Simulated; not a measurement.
# NiRu2: a trial structure relaxed, part 3 of 3

Where does NiRu2 go from the start given, cubic Laves (C15) type (Fd-3m, No. 227)?

DFT PBE, scalar-relativistic, plane waves, PAW. Earlier steps stand in the parts before.

### 4 The relaxation

The input, input.yaml:

```yaml
crystal:
  lattice:
    - [0.0, 3.5255372186, 3.5255372186]
    - [3.5255372186, 0.0, 3.5255372186]
    - [3.5255372186, 3.5255372186, 0.0]
  atoms:
    - { symbol: Ni, position: [0.5, 0.5, 0.5], spin: 0.77 }
    - { symbol: Ni, position: [0.75, 0.75, 0.75], spin: 0.77 }
    - { symbol: Ru, position: [0.125, 0.125, 0.125], spin: 0.77 }
    - { symbol: Ru, position: [0.625, 0.125, 0.125], spin: 0.77 }
    - { symbol: Ru, position: [0.125, 0.125, 0.625], spin: 0.77 }
    - { symbol: Ru, position: [0.125, 0.625, 0.125], spin: 0.77 }
basis:
  ecutwfc: 420
kpoints:
  mp_grid: { grid: [10, 10, 10] }
hamiltonian:
  xc: pbe
scf:
  occupations: { method: gaussian, width: 0.1 }
output:
  forces: true
  stress: true
  eigenvalues: true
  populations: true
magnetization:
  spin_polarized: true
relax:
  adjacent_minimum: "off"
  f_tol: 0.01
  max_steps: 80
  cell: { stress_tol: 0.05 }
```

On the command line:

```console
$ dft run input.yaml --threads 1 --pin off --max-ram 2560MiB --backend cpu --events-out ev --progress --plain --runs-dir out
```

Standard output:

```text
Warning: RAYON_NUM_THREADS=1 ignored (pool sized by the plan → 1); use --threads N
Engine: dft, x86_64-unknown-linux-gnu
Pseudopotentials: kind: paw
Pseudopotential: Ni, paw, valence charge 18, recommended cutoff 420 eV (normal), Ni.paw
Pseudopotential: Ru, paw, valence charge 16, recommended cutoff 420 eV (normal), Ru.paw
Functional definition: PBE
  parameter kappa = 0.804
  parameter beta = 0.06672455060314922
  exchange = pbe_x(kappa = kappa, mu = beta*pi^2/3)
  correlation = pbe_c(beta = beta)
Crystal: 6 atoms, lattice volume = 87.641 Å³
Basis set: ecut = 420 eV, 1687 PW (Γ), exchange–correlation on 72×72×72 points (8 copies of the dense FFT grid, shifted against one another)
Bands: 63, of which v1, the nominal top of the filled ones, is band 50 counted from 1 (49 counted from 0)
Symmetry: 48 space group operations
Space group: Fd-3m (ITA 227), of the structure as read, at distance tolerance 4.4e-5 Å
Magnetic group: BNS 227.128 (UNI 1630), of the structure as read, at distance tolerance 4.4e-5 Å
k-points: 47 of 1000
Non-local potential: Ni, projectors of the file, l = 0: 3, l = 1: 2, l = 2: 3, l = 3: 1
Non-local potential: Ru, projectors of the file, l = 0: 3, l = 1: 2, l = 2: 2, l = 3: 1
PAW form: soft (Blöchl's): semilocal exchange-correlation on the pseudo side does not see the compensation charge
PAW one-centre angular grid: Ni, 590 points (default); XC on 64 Gauss nodes
PAW one-centre angular grid: Ru, 590 points (default); XC on 64 Gauss nodes
Initial density: superposition of atomic densities (chi_scale 0.1, normalization cell)
Starting moments: Σ|m| = 4.62 μB on 6 of 6 sites
Initial wavefunctions: pseudopotential atomic-orbital guess
Functional: x = pbe(κ = 0.804, μ = 0.2195149727645171), c = pbe(β = 0.06672455060314922)
SCF iter   1: F=—  HF=-35190.829106 eV  |F-HF|=—  |Δ(HF+E_count)|=         —  Δρ=5.40e-2 (↑5.40e-2 ↓5.21e-2)  dr2=1.06e1  dr2_m=1.54e-1  M=3.860 μB ∫|m|=3.914 μB  β_m=0.30  ethr=3.10e-3  ⟨swp⟩=5.5  Hψ=18493  notcnv=0  defer=31
Mixer restart at iter 1: flushing history
preconditioner: auto → Kerker (q_TF=auto, 2.789 Å⁻¹)  [metal: Δε(μ)=0.001 eV  Ē_g=6.144 eV  σ=0.100 eV  W_gap=0.01  n_scr=26 (ndim 8)  ℏωp=28.6 eV  f_vac=0.000  D(μ)=10.21/eV (n_scr^D=136)]
spin=Collinear: Kerker preconditioning applied to the charge; magnetization (m = ρ↑ − ρ↓) channel mixes plain (no charge-response kernel on spin).
SCF iter   2: F=—  HF=-35189.662363 eV  |F-HF|=—  |Δ(HF+E_count)|=    1.17e0  Δρ=3.46e-2 (↑3.32e-2 ↓3.46e-2)  dr2=4.43e0  dr2_m=8.47e-2  M=3.861 μB ∫|m|=3.934 μB  β_m=0.55  ethr=3.10e-3  ⟨swp⟩=2.9  Hψ=10207  notcnv=0  defer=378
SCF iter   3: F=—  HF=-35189.632882 eV  |F-HF|=—  |Δ(HF+E_count)|=   2.95e-2  Δρ=2.09e-2 (↑1.54e-2 ↓2.09e-2)  dr2=1.00e0  dr2_m=1.56e-2  M=3.756 μB ∫|m|=3.896 μB  β_m=0.51  ethr=3.10e-3  ⟨swp⟩=2.0  Hψ=9271  notcnv=0  defer=379
SCF iter   4: F=—  HF=-35189.645385 eV  |F-HF|=—  |Δ(HF+E_count)|=   1.25e-2  Δρ=6.86e-3 (↑6.86e-3 ↓5.74e-3)  dr2=8.13e-2  dr2_m=6.40e-3  M=3.779 μB ∫|m|=3.930 μB  β_m=0.75  ethr=1.00e-3  ⟨swp⟩=2.1  Hψ=8680  notcnv=0  defer=380
SCF iter   5: F=—  HF=-35189.643199 eV  |F-HF|=—  |Δ(HF+E_count)|=         —  Δρ=2.75e-3 (↑2.75e-3 ↓2.66e-3)  dr2=7.50e-3  dr2_m=2.31e-3  M=3.884 μB ∫|m|=4.051 μB  β_m=0.75  ethr=8.13e-5  ⟨swp⟩=2.0  Hψ=10294  notcnv=0  defer=380
Mixer restart at iter 5: flushing history
SCF iter   6: F=—  HF=-35189.650795 eV  |F-HF|=—  |Δ(HF+E_count)|=   7.60e-3  Δρ=1.69e-3 (↑1.69e-3 ↓1.05e-3)  dr2=5.20e-4  dr2_m=1.40e-3  M=3.943 μB ∫|m|=4.114 μB  β_m=0.85  ethr=7.50e-6  ⟨swp⟩=2.0  Hψ=10638  notcnv=0  defer=380
SCF iter   7: F=—  HF=-35189.652230 eV  |F-HF|=—  |Δ(HF+E_count)|=   1.44e-3  Δρ=4.42e-3 (↑1.43e-3 ↓4.42e-3)  dr2=1.89e-2  dr2_m=3.35e-3  M=4.031 μB ∫|m|=4.206 μB  β_m=0.48  ethr=5.20e-7  ⟨swp⟩=2.0  Hψ=11472  notcnv=0  defer=380
SCF iter   8: F=—  HF=-35189.650300 eV  |F-HF|=—  |Δ(HF+E_count)|=   1.93e-3  Δρ=1.44e-3 (↑1.44e-3 ↓1.31e-3)  dr2=3.12e-3  dr2_m=1.05e-5  M=4.035 μB ∫|m|=4.215 μB  β_m=0.66  ethr=5.20e-7  ⟨swp⟩=2.8  Hψ=12247  notcnv=0  defer=381
SCF iter   9: F=—  HF=-35189.650557 eV  |F-HF|=—  |Δ(HF+E_count)|=   2.57e-4  Δρ=8.03e-4 (↑6.02e-4 ↓8.03e-4)  dr2=9.37e-4  dr2_m=1.60e-5  M=4.030 μB ∫|m|=4.211 μB  β_m=0.83  ethr=5.20e-7  ⟨swp⟩=2.0  Hψ=10653  notcnv=0  defer=380
SCF iter  10: F=—  HF=-35189.650617 eV  |F-HF|=—  |Δ(HF+E_count)|=   5.97e-5  Δρ=2.98e-4 (↑1.23e-4 ↓2.98e-4)  dr2=1.10e-4  dr2_m=6.69e-6  M=4.033 μB ∫|m|=4.215 μB  β_m=0.81  ethr=5.20e-7  ⟨swp⟩=2.0  Hψ=9005  notcnv=0  defer=380
SCF iter  11: F=—  HF=-35189.650612 eV  |F-HF|=—  |Δ(HF+E_count)|=   5.11e-6  Δρ=2.39e-5 (↑2.39e-5 ↓1.88e-5)  dr2=1.47e-6  dr2_m=1.37e-8  M=4.037 μB ∫|m|=4.219 μB  β_m=0.91  ethr=1.10e-7  ⟨swp⟩=2.0  Hψ=7054  notcnv=0  defer=380
SCF iter  12: F=—  HF=-35189.650612 eV  |F-HF|=—  |Δ(HF+E_count)|=   3.11e-7  Δρ=6.88e-6 (↑2.92e-6 ↓6.88e-6)  dr2=8.32e-8  dr2_m=5.29e-9  M=4.038 μB ∫|m|=4.220 μB  β_m=0.84  ethr=1.47e-9  ⟨swp⟩=1.9  Hψ=6810  notcnv=0  defer=380
SCF iter  13: F=—  HF=-35189.650612 eV  |F-HF|=—  |Δ(HF+E_count)|=   4.43e-9  Δρ=6.38e-7 (↑6.38e-7 ↓4.88e-7)  dr2=2.46e-10  dr2_m=1.79e-10  M=4.038 μB ∫|m|=4.220 μB  β_m=0.92  ethr=8.32e-11  ⟨swp⟩=8.3  Hψ=21737  notcnv=0
SCF iter  14: F=-35189.650612 eV  HF=-35189.650612 eV  |F-HF|=4.02e-7  |Δ(HF+E_count)|=   4.54e-8  Δρ=1.92e-5 (↑9.37e-6 ↓1.92e-5)  dr2=4.23e-7  dr2_m=2.55e-8  M=4.038 μB ∫|m|=4.220 μB  β_m=0.92  ethr=1.00e-12  ⟨swp⟩=3.1  Hψ=15351  notcnv=0
SCF iter  15: F=-35189.650612 eV  HF=-35189.650612 eV  |F-HF|=1.75e-9  |Δ(HF+E_count)|=   4.49e-8  Δρ=1.25e-6 (↑4.92e-7 ↓1.25e-6)  dr2=1.96e-9  dr2_m=1.38e-10  M=4.038 μB ∫|m|=4.220 μB  β_m=0.96  ethr=1.00e-12  ⟨swp⟩=3.1  Hψ=15244  notcnv=0
SCF iter  16: F=-35189.650612 eV  HF=-35189.650612 eV  |F-HF|=6.60e-9  |Δ(HF+E_count)|=  1.82e-10  Δρ=2.19e-6 (↑7.05e-7 ↓2.19e-6)  dr2=7.37e-9  dr2_m=7.41e-10  M=4.038 μB ∫|m|=4.220 μB  ethr=1.00e-12  ⟨swp⟩=1.0  Hψ=13027  notcnv=0
at 1 of the mixer's solves, the last at iteration 13, it left a direction of its history that read negative out of its fit and stepped the other way along it
SCF 1 converged in 16 iterations: F = -35189.650612 eV  dr2 = 7.37e-9
relax step   1: F+E_penalty+E_count = -35189.65061189 eV  Δ(F+E_penalty+E_count) = +0.000e0 eV  max|allowed force component| = 1.166e-17 eV/Å  Δτ_max = 0.0000 Å  P = +0.394 GPa  Ω = 87.641 Å³  (16 SCF iters, dr2 threshold 1.00e-7 eV, accepted)
[... 19 lines left out ...]
relax step   2: F+E_penalty+E_count = -35189.65065292 eV  Δ(F+E_penalty+E_count) = -4.103e-5 eV  max|allowed force component| = 6.785e-17 eV/Å  Δτ_max = 0.0000 Å  P = -0.193 GPa  Ω = 87.903 Å³  energy of the carried Pulay correction = -1.224e-4 eV  (10 SCF iters, dr2 threshold 3.89e-7 eV, accepted)
[... 14 lines left out ...]
relax step   3: F+E_penalty+E_count = -35189.65074504 eV  Δ(F+E_penalty+E_count) = -9.212e-5 eV  max|allowed force component| = 4.934e-17 eV/Å  Δτ_max = 0.0000 Å  P = -0.000 GPa  Ω = 87.816 Å³  energy of the carried Pulay correction = -8.222e-5 eV  (9 SCF iters, dr2 threshold 9.28e-8 eV, accepted)
[... 18 lines left out ...]
relax step   4: F+E_penalty+E_count = -35189.65083421 eV  Δ(F+E_penalty+E_count) = -8.916e-5 eV  max|allowed force component| = 3.701e-17 eV/Å  Δτ_max = 0.0000 Å  P = -0.002 GPa  Ω = 87.816 Å³  stress off target by 2.46e-3 GPa  SCF on the basis re-selected at this cell (its energy is not comparable with the rows above)  (12 SCF iters)
basis re-selected at this cell: Δ(F+E_penalty+E_count) = -8.916e-5 eV, ΔP = -0.002 GPa vs the last step (what re-selecting the basis moved, of the pressure what is left beyond the Pulay correction that the steps carried, after the strain that the cell walked since its last selection, with what the two solves' SCF thresholds leave and, on support functions, any second-order correction that the steps lacked; it is no measure of the basis error at this ecutwfc). This SCF's stress stands 2.46e-3 GPa from its target on what of the cell is left free (relax.cell.stress_tol is 5.00e-2 GPa) and its largest allowed force component is 3.70e-17 eV/Å (relax.f_tol is 1.00e-2 eV/Å): within both
SCF converged after 12 iterations
Magnetization: 4.0679 μB (52.0340 up, 47.9660 down)
Absolute magnetization: 4.2529 μB (∫|ρ↑−ρ↓|, with the PAW one-centre terms)
Spin contamination: 0.0362 ħ² per cell (⟨S²⟩ above its minimum at these occupations)
Per-site moments (μB) at R_I (Å): [(0.67890668314141, 1.2066339749680641), (0.6789066831414098, 1.2066339749680641), (0.638325597292932, 1.0290209113688358), (0.638325597292932, 1.0290209113688358), (0.6383255972929316, 1.0290209113688358), (0.6383255972929325, 1.0290209113688358)]
Free energy (F): -35189.650834 eV
Harris-Foulkes:  -35189.650834 eV  (|F-HF|=0.00e0)
Internal energy: -35189.597402 eV  (E = F + TS)
E sigma→0 (E₀):  -35189.624118 eV
Entropy (-TS):   -0.053432 eV (-8.905 meV/atom)
Fermi energy:    18.583425 eV
--- Per-component energies (eV) ---
  E_band       = -1066.394552
  E_kinetic    = 2618.330363
  E_local      = -13438.394261  (includes V_loc(G=0)·N_el)
  E_nonlocal   = 2661.223626
  E_hartree    = 5108.379837
  E_xc         = -925.494047
  E_vxc        = -1166.950270  (∫ρ·V_xc dr)
  E_paw        = -17114.028434  (= ΣΔE_a)
  E_vpaw       = -1957.363829  (= ΣTr[D̂ρ^β])
  E_aug_tail   = 0.000172  (compensation charges beyond the density's cutoff)
  E_ewald      = -14099.614659
  E_smearing   = -0.053432  (= −TS)
  E_closure    = -0.000000  (closes the sum)
  Σ components = -35189.650834   (vs F -35189.650834, Δ=0.00e0)
--- Forces (eV/Å), atoms counted from 1 ---
  atom   1  Ni    -0.00000000    -0.00000000    -0.00000000
  atom   2  Ni     0.00000000     0.00000000     0.00000000
  atom   3  Ru     0.00000000    -0.00000000     0.00000000
  atom   4  Ru     0.00000000    -0.00000000     0.00000000
  atom   5  Ru     0.00000000    -0.00000000     0.00000000
  atom   6  Ru     0.00000000    -0.00000000    -0.00000000
  max |Σ_I F_I| component: 6.94e-18 eV/Å
--- Stress (GPa, compression-positive) ---
       -0.002459       0.000000       0.000000
        0.000000      -0.002459       0.000000
        0.000000       0.000000      -0.002459
  P = ⅓ Tr σ = -0.0025 GPa (-0.025 kbar)
--- Band table (eV; the first three rows and the last of 94) ---
  k-point 0 ↑: bands = ["-84.7340", "-84.7330", "-54.8434", "-54.5648", "-54.5648", "-54.5648", "-45.1234", "-45.1234", "-45.1234", "-45.1181", "-45.1181", "-45.1181", "-25.9706", "-25.1014", "-25.1014", "-25.1014", "-24.8265", "-24.8265", "-24.2387", "-24.2387", "-24.2387", "-24.1404", "-24.1404", "-24.1404", "10.5075", "11.3590", "12.8015", "12.8015", "12.8015", "14.0801", "14.0801", "14.1025", "14.1025", "14.1025", "16.3203", "16.3203", "16.7778", "16.7778", "16.7778", "16.7846", "16.7846", "16.7846", "16.8851", "16.8851", "18.2449", "18.2449", "18.2449", "18.7403", "18.7403", "18.7403", "18.8599", "18.8599", "20.9611", "21.4329", "21.4329", "21.4329", "21.5579", "21.5579", "21.5579", "24.4475", "25.6754", "25.6754", "25.9451"]
[... 3 lines left out ...]
--- Relaxed structure (3 steps of the walk, 3 accepted, 1 SCFs on fresh bases) ---
  F+E_penalty+E_count = -35189.65083421 eV   max|allowed force component| = 3.701e-17 eV/Å   (the final SCF, on the basis selected at the relaxed cell)
  cell:  # Å, volume = 87.8164 Å³
    - [-2.5476860164477955e-34, 3.527891706238376, 3.527891706238376]
    - [3.527891706238376, -1.9107645123358464e-34, 3.527891706238376]
    - [3.527891706238376, 3.527891706238376, -1.6559959106910668e-34]
  atoms:
    - { symbol: Ni, position: [0.5, 0.5, 0.5] }
    - { symbol: Ni, position: [0.75, 0.75, 0.75] }
    - { symbol: Ru, position: [0.125, 0.125, 0.125] }
    - { symbol: Ru, position: [0.625, 0.125, 0.125] }
    - { symbol: Ru, position: [0.125, 0.125, 0.625] }
    - { symbol: Ru, position: [0.125, 0.625, 0.125] }
--- Löwdin populations: 6 sites ---
  site symbol       q [e]    m [muB]
     0     Ni     17.5127     0.6503
     1     Ni     17.5127     0.6503
     2     Ru     16.0765     0.7102
     3     Ru     16.0765     0.7102
     4     Ru     16.0765     0.7102
     5     Ru     16.0765     0.7102
  spilling = 0.006685 (of n_electrons = 100.000000)
```

Wall time 97 s (1 thread of Intel Xeon 6975P-C (Granite Rapids), shared host); peak memory 0.73 GiB.

Relaxation path:

```csv
step,energy from step 1 (eV/cell),largest force component (eV/Å),pressure (GPa),volume (Å³)
1,0.0000,0.0000,0.39,87.64
2,0.0000,0.0000,-0.19,87.90
3,-0.0001,0.0000,0.00,87.82
4,-0.0002,0.0000,0.00,87.82
```

Step 1 is the start. Step 4 repeats the geometry before it on a plane-wave basis chosen anew for that cell, so its energy need not be comparable with the rows above.

Lengths and angles in the start's conventional setting:

|  | before | after | change |
| --- | --- | --- | --- |
| a (Å) | 7.051 | 7.056 | +0.1 % |
| b (Å) | 7.051 | 7.056 | +0.1 % |
| c (Å) | 7.051 | 7.056 | +0.1 % |
| volume (Å³/atom) | 14.61 | 14.64 | +0.2 % |
| shortest distance (Å) | 2.493 | 2.495 | +0.1 % |
| space group (0.01 Å) | Fd-3m | Fd-3m | same |

The run keeps the 48 symmetry operations of the start, so it could not have lowered the symmetry.

Per atom:

| atom | moment in the atom's sphere (μB) | Löwdin electrons |
| --- | --- | --- |
| Ni1 | 0.68 | 17.51 |
| Ni2 | 0.68 | 17.51 |
| Ru3 | 0.64 | 16.08 |
| Ru4 | 0.64 | 16.08 |
| Ru5 | 0.64 | 16.08 |
| Ru6 | 0.64 | 16.08 |

The Löwdin counts miss 0.67 of the 100 electrons, which the atomic orbitals do not span, so they are no charges.

### 5 Results

What follows sums up all 3 parts. Changes of volume or cell count from the first structure of part 1.

Formation energies count from the elements, computed with the same settings in runs not shown here.

```
                          quantity                                                                      value
               cell (conventional)  a = 7.056 Å, b = 7.056 Å, c = 7.056 Å, α = 90.00°, β = 90.00°, γ = 90.00°
                       space group                                                            Fd-3m (No. 227)
                            volume                                                              14.64 Å³/atom
                   gap on the mesh                                                               none (metal)
formation energy from the elements                                                             +0.763 eV/atom
                    largest moment                                                                    0.68 μB
```

The space group stayed Fd-3m, and from the first guess the volume went from 11.99 to 14.64 Å³/atom. The formation energy of +0.76 eV/atom is positive, so the elements lie lower than this structure; another structure of the compound can lie lower.
